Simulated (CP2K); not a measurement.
**MNDO run of B3H5O (SMILES BBOB)**

What is the vertical singlet–triplet gap of B3H5O at MNDO? 

The calculation is run with CP2K 2026.2.

### Step 1. The molecule

B3H5O: 9 atoms, total charge 0, spin state singlet. SMILES: `BBOB`. The shape is that of a GFN2-xTB optimisation. This is one conformer, not always the lowest.

Bond lengths: B1–B2 1.664 Å, B2–O3 1.303 Å, O3–B4 1.293 Å, B1–H5 1.172 Å, B1–H6 1.172 Å, B2–H7 1.196 Å, B4–H8 1.182 Å, B4–H9 1.182 Å. Angles: B1–B2–O3 126.6°, B2–O3–B4 178.4°, B1–B2–H7 117.6°, O3–B2–H7 115.8°, B2–B1–H5 122.2°, B2–B1–H6 122.1°, O3–B4–H8 119.6°, O3–B4–H9 119.6°, H5–B1–H6 115.4°, H8–B4–H9 120.7°.

### Step 2. The energy at MNDO

Contents of job.inp:

```
&global
    project job
    run_type ENERGY
    print_level MEDIUM
&end global

&force_eval
    method QS
    &dft
        &qs
            method MNDO
            eps_default 1.0E-10
            &se
                &coulomb
                    cutoff [angstrom] 50
                    rc_range [angstrom] 0
                &end coulomb
                &exchange
                    cutoff [angstrom] 50
                    rc_range [angstrom] 0
                &end exchange
            &end se
        &end qs
        &poisson
            periodic NONE
            poisson_solver ANALYTIC
        &end poisson
        &scf
            scf_guess ATOMIC
            eps_scf 1.0E-07
            max_scf 40
            &ot
                minimizer DIIS
                preconditioner FULL_SINGLE_INVERSE
            &end ot
            &outer_scf
                eps_scf 1.0E-07
                max_scf 8
            &end outer_scf
        &end scf
        &print
            &moments
                periodic F
                reference COM
                max_moment 1
            &end moments
            &mo_cubes
                nlumo 5
                nhomo -1
                write_cube F
            &end mo_cubes
            &hirshfeld OFF
            &end hirshfeld
        &end print
    &end dft
    # structure
    &subsys
        # vacuum box
        &cell
            abc 11.5 12.3 10.9
            periodic NONE
        &end cell
        &coord
            UNIT bohr
            B     -1.8993259     2.7444493     1.2004674
            B      0.3987133     1.3781395    -0.4547626
            O      0.8778723    -1.0335290    -0.5879883
            B      1.3094479    -3.4372040    -0.6698890
            H     -3.8833683     3.1863617     0.3228219
            H     -1.5841952     3.4874707     3.2624232
            H      1.7657790     2.7200340    -1.6543985
            H      0.3215180    -4.6834027    -2.2379649
            H      2.6935400    -4.3623194     0.8193097
        &end coord
        &topology
            &center_coordinates
            &end center_coordinates
        &end topology
    &end subsys
&end force_eval
```

The run is started by

```bash
$ OMP_NUM_THREADS=1 cp2k.psmp -i job.inp -o job.out
```

Log, shortened:

```text
CP2K| version string:                                       CP2K version 2026.2
[...]
 GLOBAL| Method name                                                        CP2K
[...]
 GLOBAL| Run type                                                         ENERGY
[...]
                             - Atoms:                                          9
[...]
                             - Spherical basis functions:                     21
[...]
 Number of electrons:                                                         20
[...]
     1 OT DIIS     0.80E-01    0.0     0.42109712       -17.4567648721 -1.75E+01
[...]
    10 OT DIIS     0.80E-01    0.0     0.00000007       -22.2402372411 -9.24E-13
  *** SCF run converged in    10 steps ***
  Core-core repulsion energy [eV]:                           1014.50035490061680
  Core Hamiltonian energy [eV]:                              -927.29357097185527
  Two-electron integral energy [eV]:                        -1384.78883311495315
  Electronic energy [eV]:                                   -1619.68798752933185
  Total energy [eV]:                                         -605.18763262871505
  Atomic reference energy [eV]:                               601.88076581729968
  Heat of formation [kcal/mol]:                               -76.25816632028203
[...]
 SE_DIPOLE| Moment [Debye]          0.13862346      -0.10299488      -0.09762902
 SE_DIPOLE| Derivative [a.u.]       0.00000000       0.00000000       0.00000000
 *** WARNING in qs_scf_post_se.F:140 :: Printing of MO cube files not ***
 *** implemented for Semi-Empirical method.                           ***
 ENERGY| Total FORCE_EVAL ( QS ) energy [hartree]            -22.240237241109714
[...]
```

Wall time 0.65 s (1 thread of Arm Neoverse V1, shared host).

### Step 3. The triplet at the same level

Contents of run.inp:

```
&GLOBAL
  PROJECT_NAME run
  RUN_TYPE ENERGY
  PRINT_LEVEL MEDIUM
&END GLOBAL

&FORCE_EVAL
  METHOD Quickstep
  &DFT
    MULTIPLICITY 3
    UNRESTRICTED_KOHN_SHAM T
    &QS
      METHOD MNDO
      EPS_DEFAULT 1.0E-10
      &SE
        &COULOMB
          CUTOFF [angstrom] 50
          RC_RANGE [angstrom] 0
        &END COULOMB
        &EXCHANGE
          CUTOFF [angstrom] 50
          RC_RANGE [angstrom] 0
        &END EXCHANGE
      &END SE
    &END QS
    &POISSON
      PERIODIC NONE
      POISSON_SOLVER ANALYTIC
    &END POISSON
    &SCF
      SCF_GUESS ATOMIC
      EPS_SCF 1.0E-07
      MAX_SCF 80
      &DIAGONALIZATION
        ALGORITHM STANDARD
      &END DIAGONALIZATION
      &MIXING
        METHOD DIRECT_P_MIXING
        ALPHA 0.4
      &END MIXING
    &END SCF
    &PRINT
      &MOMENTS
        PERIODIC F
        REFERENCE COM
        MAX_MOMENT 1
      &END MOMENTS
      &MO ON
        ENERGIES T
        OCCUPATION_NUMBERS T
        NDIGITS 6
        &EACH
          QS_SCF 0
        &END EACH
        ADD_LAST NUMERIC
      &END MO
      &HIRSHFELD OFF
      &END HIRSHFELD
    &END PRINT
  &END DFT
  &SUBSYS
    &CELL
      ABC 11.5 12.3 10.9
      PERIODIC NONE
    &END CELL
    &COORD
      UNIT bohr
      B     -1.8993259     2.7444493     1.2004674
      B      0.3987133     1.3781395    -0.4547626
      O      0.8778723    -1.0335290    -0.5879883
      B      1.3094479    -3.4372040    -0.6698890
      H     -3.8833683     3.1863617     0.3228219
      H     -1.5841952     3.4874707     3.2624232
      H      1.7657790     2.7200340    -1.6543985
      H      0.3215180    -4.6834027    -2.2379649
      H      2.6935400    -4.3623194     0.8193097
    &END COORD
    &TOPOLOGY
      &CENTER_COORDINATES
      &END CENTER_COORDINATES
    &END TOPOLOGY
  &END SUBSYS
&END FORCE_EVAL
```

The run is started by

```bash
$ OMP_NUM_THREADS=1 cp2k.psmp run.inp > run.out
```

Log, shortened:

```text
CP2K| version string:                                       CP2K version 2026.2
[...]
 GLOBAL| Method name                                                        CP2K
[...]
 GLOBAL| Run type                                                         ENERGY
[...]
                             - Atoms:                                          9
[...]
                             - Spherical basis functions:                     21
[...]
 Number of electrons:                                                         11
[...]
     1 P_Mix/Diag. 0.40E+00    0.0     0.46613703       -15.8779593904 -1.59E+01
[...]
    38 DIIS/Diag.  0.77E-07    0.0     0.00000008       -22.0598711240 -2.24E-13
  *** SCF run converged in    38 steps ***
  Core-core repulsion energy [eV]:                           1014.50035490061680
  Core Hamiltonian energy [eV]:                              -922.73406983253312
  Two-electron integral energy [eV]:                        -1384.09181210058068
  Electronic energy [eV]:                                   -1614.77997588282346
  Total energy [eV]:                                         -600.27962098220667
  Atomic reference energy [eV]:                               601.88076581729968
  Heat of formation [kcal/mol]:                                36.92327998088693
[...]
 SE_DIPOLE| Moment [Debye]         -0.76021449       0.55581623       0.53435305
 SE_DIPOLE| Derivative [a.u.]       0.00000000       0.00000000       0.00000000
 ENERGY| Total FORCE_EVAL ( QS ) energy [hartree]            -22.059871124032362
[...]
```

Wall time 0.33 s (1 thread of Arm Neoverse V1, shared host).

### Step 4. Outcome

At MNDO:

| quantity | value |
| --- | --- |
| singlet: total energy | -22.24024 Eh |
| singlet: dipole moment | 0.20 D |
| singlet: heat of formation | -76.3 kcal/mol |
| triplet: total energy | -22.05987 Eh |
| triplet: dipole moment | 1.08 D |
| triplet: HOMO energy (highest over α and β) | -6.42 eV |
| triplet: heat of formation | 36.9 kcal/mol |
| vertical energy of the triplet above the singlet | 4.908 eV |

**Reading.** At this shape the triplet lies 4.91 eV (474 kJ/mol) above the singlet. Mulliken charges (singlet) run from -0.20 on O3 to +0.17 on B4. Mulliken charges (triplet) run from -0.16 on O3 to +0.20 on B4.
